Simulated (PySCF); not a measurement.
# PrF₂⁺: relaxation and vibrations of the singlet

The task is one start of a wider search on PrF₂⁺: the singlet, built as linear. It is relaxed, tested by its Hessian and followed downhill if it is a saddle.

The runs use PySCF 2.14.0; B3LYP, basis Pr def2-SVP with ECP28, F def2-SVP, scalar-relativistic core potentials, no spin–orbit coupling, density fitting.

## 1. The starting structure

3 atoms, charge 1, spin multiplicity 1.

Bond lengths: Pr1–F2 2.352 Å, Pr1–F3 2.352 Å. Angles: F2–Pr1–F3 180.0°.

```xyz
3
charge 1 multiplicity 1
Pr    0.0000    0.0000    0.0000
F     0.0000    0.0000    2.3520
F     0.0000    0.0000   -2.3520
```

## 2. Relaxing the singlet from the linear start

One driver script runs all steps and calls PySCF; scf.py shows how it sets up the SCF of each step. The optimiser is the driver's own. Before each start the driver seeks the lowest SCF state from one or more starting densities and follows internal instabilities, so scf.py alone need not reach the same state.

The program finds D∞h symmetry in the start, which this walk keeps. The walk stops when the largest gradient is under 0.0003 Eh/bohr and the energy has settled too.

File scf.py:

```python
from pyscf import gto, scf, dft
mol = gto.M(atom='''
Pr     0.000000     0.000000     0.000000
F      0.000000     0.000000     2.352000
F      0.000000     0.000000    -2.352000''',
    basis={'Pr': 'def2-SVP', 'F': 'def2-SVP'},
    ecp={'Pr': 'def2-SVP'},
    charge=1, spin=0)
mf = dft.RKS(mol, xc='B3LYP')
mf.grids.atom_grid = (50, 194)
aux = {'Pr': 'def2-universal-JKFIT', 'F': 'def2-universal-JKFIT'}
mf = mf.density_fit(auxbasis=aux)
mf.kernel()
```

Steps of the walk:

```
step  energy (Eh)  change (kJ/mol)  largest symmetric gradient (Eh/bohr)
   0  -716.332469             0.00                               0.09064
   1  -716.388707          -147.65                               0.06422
   2  -716.407381          -196.68                               0.04322
   3  -716.412655          -210.53                               0.01045
   4  -716.413083          -211.65                               0.00138
   5  -716.413092          -211.67                               0.00006
```

The walk ran for 11 s (4 threads, shared host).

Geometry (Å) and forces (eV/Å) at some steps:

```
step 0
Pr   0.000   0.000   0.000   0.000   0.000   0.000
F    0.000   0.000   2.352   0.000   0.000  -4.661
F    0.000   0.000  -2.352   0.000   0.000   4.661
step 1
Pr   0.000   0.000   0.000   0.000   0.000  -0.001
F    0.000   0.000   2.166   0.000   0.000  -3.302
F    0.000   0.000  -2.166   0.000   0.000   3.303
step 3
Pr   0.000   0.000   0.000   0.000   0.000   0.000
F    0.000   0.000   2.011   0.000   0.000  -0.537
F    0.000   0.000  -2.011   0.000   0.000   0.538
step 5
Pr   0.000   0.000   0.000   0.000   0.000   0.000
F    0.000   0.000   1.990   0.000   0.000   0.003
F    0.000   0.000  -1.990   0.000   0.000  -0.003
```

End point (D∞h, 5 steps, 211.7 kJ/mol gained): Pr–F 1.990 Å (×2); F–Pr–F 180.0°.

## 3. Hessian and properties

The point is checked on the finer grid, and tightened if its gradient asks for it. The Hessian and the dipole derivatives come from central differences of analytic gradients, with steps of 0.01 bohr.

scf.py: that of step 2 with these lines changed.

```diff
@@ -3,3 +3,3 @@
-Pr     0.000000     0.000000     0.000000
-F      0.000000     0.000000     2.352000
-F      0.000000     0.000000    -2.352000''',
+Pr    -0.000000     0.000000     0.000000
+F      0.000000    -0.000000     1.990194
+F     -0.000000    -0.000000    -1.990194''',
@@ -10 +10 @@
-mf.grids.atom_grid = (50, 194)
+mf.grids.atom_grid = (75, 302)
```

This SCF starts from the last density.

SCF at the final geometry:

```text
init E= -716.413051432144
  HOMO = -0.449667779537673  LUMO = -0.297292745298328  gap/eV = 4.14634
cycle= 1 E= -716.41305143171  delta_E= 4.34e-10  |g|= 5.82e-05  |ddm|= 4.45e-05
  HOMO = -0.449688321512976  LUMO = -0.297312681291093  gap/eV = 4.14635
cycle= 2 E= -716.413051428778  delta_E= 2.93e-09  |g|= 0.00015  |ddm|= 0.000112
  HOMO = -0.449673992211547  LUMO = -0.297298772782698  gap/eV = 4.14634
cycle= 3 E= -716.413051432232  delta_E= -3.45e-09  |g|= 1.77e-06  |ddm|= 8.03e-05
  HOMO = -0.44967379437303  LUMO = -0.297298580202595  gap/eV = 4.14634
cycle= 4 E= -716.413051432233  delta_E= -1.48e-12  |g|= 8.92e-07  |ddm|= 2.2e-06
  HOMO = -0.449673783373619  LUMO = -0.297298570389315  gap/eV = 4.14634
Extra cycle  E= -716.413051432237  delta_E= -3.75e-12  |g|= 8.65e-07  |ddm|= 4.13e-06
converged SCF energy = -716.413051432237
```

The whole step took 14 s.

Geometry: D∞h; Pr–F 1.990 Å (×2); F–Pr–F 180.0°.

Modes, for the most abundant isotopes:

```
ω (cm⁻¹)  IR (km/mol)     type
    108i         32.2     bend
    108i         32.2     bend
     616          0.0  stretch
     620          277  stretch
```

With 2 modes imaginary (up to 108i cm⁻¹) this point is a saddle.

Here the density breaks the symmetry of the frame, and no labels are given; pairs that should be degenerate can split.

Properties at this point:

```yaml
Dipole_moment_about_the_centre_of_mass: 0.00 D
Highest_occupied_level: -12.24 eV
Lowest_empty_level: -8.09 eV
Rotational_constants: 0.112 cm⁻¹
Zero-point_energy_real_modes: 7.4 kJ/mol
Principal_polarisabilities: 13.7, 13.7, 33.1 bohr³
Principal_traceless_quadrupole_moments_about_the_centre_of_mass: -17.09, 8.55, 8.55 D Å
```

Charges (e) and bond orders:

```
atom  Mulliken  Löwdin  polar tensor  Mayer order to Pr1
 Pr1      1.63    1.21          2.42                   –
F2,3     -0.32   -0.11         -0.71                1.16
```

Outer orbital energies (eV). occupied: -28.32, -17.18, -16.56, -16.56, -16.04, -16.04, -15.01, -12.24; empty: -8.09, -8.09, -7.61, -7.35.

Mulliken populations on Pr1 (outside its core potential): s 4.03, p 12.11, d 10.77, f 2.42.

## 4. Following the imaginary mode

The atoms are moved a little along the softest imaginary mode and relaxed again.

The program finds C2v symmetry in the start, which this walk keeps.

scf.py: that of step 3 with these lines changed.

```diff
@@ -3,3 +3,3 @@
-Pr    -0.000000     0.000000     0.000000
-F      0.000000    -0.000000     1.990194
-F     -0.000000    -0.000000    -1.990194''',
+Pr    -0.060063    -0.030613    -0.000000
+F      0.222738     0.113525     1.990194
+F      0.222738     0.113525    -1.990194''',
@@ -10 +10 @@
-mf.grids.atom_grid = (75, 302)
+mf.grids.atom_grid = (50, 194)
```

Energy and gradient, step by step:

```
step  energy (Eh)  change (kJ/mol)  largest symmetric gradient (Eh/bohr)
   0  -716.414345             0.00                               0.01396
   1  -716.415438            -2.87                               0.00435
   2  -716.416489            -5.63                               0.00776
   3  -716.420999           -17.47                               0.00576
   4  -716.421337           -18.36                               0.01201
   5  -716.421664           -19.22                               0.00857
   6  -716.422386           -21.11                               0.00094
   7  -716.422479           -21.36                               0.00062
   8  -716.422478           -21.35                               0.00008
```

The walk took 18 s.

After 8 steps and 21.4 kJ/mol it ends at C2v: Pr–F 1.968 Å (×2); F–Pr–F 116.4°.

## 5. Vibrations and properties at this point

The same treatment as at the point before.

scf.py: that of step 4 with these lines changed.

```diff
@@ -3,3 +3,3 @@
-Pr    -0.060063    -0.030613    -0.000000
-F      0.222738     0.113525     1.990194
-F      0.222738     0.113525    -1.990194''',
+Pr    -0.195609    -0.099698     0.000000
+F      0.727162     0.370619     1.673542
+F      0.727162     0.370619    -1.673542''',
@@ -10 +10 @@
-mf.grids.atom_grid = (50, 194)
+mf.grids.atom_grid = (75, 302)
```

SCF at the final geometry:

```text
init E= -716.422744044963
  HOMO = -0.463183888177291  LUMO = -0.313259207121711  gap/eV = 4.07966
cycle= 1 E= -716.422744045294  delta_E= -3.31e-10  |g|= 3.06e-05  |ddm|= 5.17e-05
  HOMO = -0.463181452712647  LUMO = -0.313256733703181  gap/eV = 4.07966
cycle= 2 E= -716.422744045202  delta_E= 9.15e-11  |g|= 6.3e-05  |ddm|= 6.63e-05
  HOMO = -0.463183452798432  LUMO = -0.313258736090374  gap/eV = 4.07966
cycle= 3 E= -716.422744045995  delta_E= -7.93e-10  |g|= 9.3e-06  |ddm|= 3.59e-05
  HOMO = -0.463183112273974  LUMO = -0.313258382378711  gap/eV = 4.07966
cycle= 4 E= -716.422744046202  delta_E= -2.07e-10  |g|= 9.05e-06  |ddm|= 2.3e-05
  HOMO = -0.463183236783387  LUMO = -0.313258365229301  gap/eV = 4.07966
cycle= 5 E= -716.422744048401  delta_E= -2.2e-09  |g|= 8.66e-06  |ddm|= 0.00026
  HOMO = -0.463183669194482  LUMO = -0.313257846979396  gap/eV = 4.07969
cycle= 6 E= -716.422744055032  delta_E= -6.63e-09  |g|= 1.78e-06  |ddm|= 0.00152
  HOMO = -0.463183414512045  LUMO = -0.313257630245138  gap/eV = 4.07969
cycle= 7 E= -716.422744055105  delta_E= -7.31e-11  |g|= 9.02e-07  |ddm|= 0.000132
  HOMO = -0.463183392505385  LUMO = -0.31325766217751  gap/eV = 4.07969
Extra cycle  E= -716.422744055109  delta_E= -4.66e-12  |g|= 8.72e-07  |ddm|= 2.05e-06
converged SCF energy = -716.422744055109
```

The whole step took 22 s.

Geometry: C2v; Pr–F 1.968 Å (×2); F–Pr–F 116.5°.

Modes, for the most abundant isotopes:

```tsv
ω (cm⁻¹)	IR (km/mol)	type
102	19.8	bend
599	162	stretch
659	66.1	stretch
```

Every mode is real; the point is a minimum.

The SCF density has lower symmetry than the nuclear frame, so the modes carry no labels.

Properties at this point:

* Dipole moment about the centre of mass: 4.97 D
* Highest occupied level: -12.60 eV
* Lowest empty level: -8.52 eV
* Rotational constants: 0.5251, 0.1584, 0.1217 cm⁻¹
* Zero-point energy: 8.1 kJ/mol
* Principal polarisabilities: 13.7, 19.7, 30.2 bohr³
* Principal traceless quadrupole moments about the centre of mass: -10.55, 3.29, 7.26 D Å
* Entropy at 298.15 K and 1 bar: 288.3 J/(mol K)
* Heat capacity Cp at 298.15 K: 49.5 J/(mol K)
* Enthalpy at 298.15 K above 0 K: 12.60 kJ/mol
* Rotational symmetry number: 2

Populations by atom (charges in e):

```json
{"atom": "Pr1", "Mulliken": "1.62", "Löwdin": "1.16", "polar tensor": "2.34", "Mayer order to Pr1": "–"}
{"atom": "F2,3", "Mulliken": "-0.31", "Löwdin": "-0.08", "polar tensor": "-0.67", "Mayer order to Pr1": "1.17"}
```

Outer orbital energies (eV). occupied: -28.87, -17.05, -16.79, -16.73, -16.34, -16.12, -15.76, -12.60; empty: -8.52, -8.51, -8.20, -7.77.

Mulliken populations on Pr1 (outside its core potential): s 4.05, p 12.08, d 10.94, f 2.28.

## 6. The points found, side by side

| spin | group | bonds | imaginary modes (cm⁻¹) | ΔE (kJ/mol) | with zero-point energy |
| --- | --- | --- | --- | --- | --- |
| singlet | C2v (density of lower symmetry) | Pr–F 1.968 Å (×2) | none | 0.0 | 0.0 |
| singlet | D∞h (density of lower symmetry) | Pr–F 1.990 Å (×2) | 108i, 108i | 25.4 | – |

## 7. What came out

| quantity | value |
| --- | --- |
| minimum | singlet, C2v |
| geometry | Pr–F 1.968 Å (×2); F–Pr–F 116.5° |
| wavenumbers (cm⁻¹) | 102, 599, 659 |
| dipole moment (centre of mass) | 4.97 D |
| highest occupied, lowest empty level | -12.60, -8.52 eV |
| polar-tensor charge of Pr1 | +2.34 e |
| zero-point energy | 8.1 kJ/mol |
| entropy at 298.15 K | 288.3 J/(mol K) |

What this shows: From D∞h at the start the molecule goes to a C2v minimum, after a stop at a second-order saddle point 25.4 kJ/mol higher, from which it was pushed off along an imaginary mode. The strongest infrared band lies at 599 cm⁻¹ (stretch). Only this shape and spin were tried, so other structures or states may lie lower. The SCF density has lower symmetry than the nuclear frame. Whether spin polarisation would lower the closed shell was not checked. Spin–orbit coupling is left out.

The search up to here ran for 2.9 min (4 threads, shared host).
